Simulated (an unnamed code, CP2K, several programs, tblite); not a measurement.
Energy against volume for an ordered 4-atom cell of MgCdS2 on the rocksalt lattice (R-3m), at fixed shape and fractional coordinates, computed by several methods (PBE and r2SCAN, where shown, with plane waves in the unnamed code); the cell shown is that of r2SCAN. With free coordinates or axes held, a curve is too stiff, and on another method's shape its minimum isn't the method's own volume. Space group R-3m (No. 166), trigonal; a = 3.774 Å, c = 18.505 Å in the conventional setting, 19.02 Å³ an atom. Around Mg lie 6 S at 2.63 Å; around Cd lie 6 S at 2.71 Å; around S lie 3 Mg at 2.63 Å and 3 Cd at 2.71 Å. Spin-unpolarised throughout. Whether this structure exists isn't addressed. Energies count from each curve's lowest point; fits are third-order Birch-Murnaghan.

```cif
data_structure
_symmetry_space_group_name_H-M 'R-3m:H'
_symmetry_Int_Tables_number 166
_cell_length_a 3.7736
_cell_length_b 3.7736
_cell_length_c 18.5048
_cell_angle_alpha 90.000
_cell_angle_beta 90.000
_cell_angle_gamma 120.000
_cell_volume 228.20
loop_
_atom_site_label
_atom_site_type_symbol
_atom_site_symmetry_multiplicity
_atom_site_Wyckoff_symbol
_atom_site_fract_x
_atom_site_fract_y
_atom_site_fract_z
_atom_site_occupancy
Mg1 Mg 3 a 0.00000 0.00000 0.00000 1
Cd1 Cd 3 b 0.33333 0.66667 0.16667 1
S1 S 6 c 0.00000 0.00000 0.25411 1
```

Question: GFN1-xTB (tblite), on the shape of the cell shown, as a cluster of 108 atoms at the zone centre, gives
```
V (Å³/atom)  E (meV/atom)
     16.735        105.19
     17.876         33.56
     19.017          1.94
     20.158          0.00
     21.299         20.39
```
This method gives a far smaller gap than DFT, or none.
What equilibrium volume and bulk modulus follow?

Answer: V₀ = 19.66 Å³ an atom and B₀ = 61 GPa.

light PBE (260 eV and a coarse mesh), on the shape of the cell shown:
```
V (Å³/atom)  E (meV/atom)
     17.495         54.89
     18.256         19.32
     19.017          0.00
     19.777          6.39
     20.538         11.26
     21.299         36.14
```
The points scatter about the fit by more than 0.3 meV an atom, since at so low a cutoff the number of plane waves jumps with the volume, so no fit is quoted.

PBE/DZVP (CP2K), on the shape of the cell shown:

| V (Å³/atom) | E (meV/atom) |
| --- | --- |
| 16.735 | 131.64 |
| 17.876 | 51.89 |
| 19.017 | 7.77 |
| 20.158 | 0.00 |
| 21.299 | 34.85 |

The points scatter about the fit by more than 0.3 meV an atom, so no fit is quoted.

Question: PBE, on the shape of its own relaxed cell, gives

| V (Å³/atom) | E (meV/atom) |
| --- | --- |
| 18.215 | 17.74 |
| 18.796 | 4.17 |
| 19.378 | 0.00 |
| 19.959 | 3.82 |
| 20.540 | 14.42 |

What equilibrium volume and bulk modulus follow?

Answer: V₀ = 19.37 Å³ an atom and B₀ = 73 GPa.

Question: r2SCAN, on the shape of its own relaxed cell, gives
```tsv
V (Å³/atom)	E (meV/atom)
17.876	19.35
18.446	4.56
19.017	0.00
19.587	4.14
20.158	15.70
```
What equilibrium volume and bulk modulus follow?

Answer: V₀ = 19.01 Å³ an atom and B₀ = 81 GPa.

The runs are scalar-relativistic, without spin-orbit coupling.

Wall-clock times, where recorded: PBE single point in the unnamed code (11 runs, 4 atoms), 0.65 to 2 s each on 2 threads; r2SCAN single point in the unnamed code (5 runs, 4 atoms), 4.9 to 5.3 s each on 2 threads. They ran on Arm Neoverse V1. The hosts were shared with other jobs. The unnamed code was a development build.
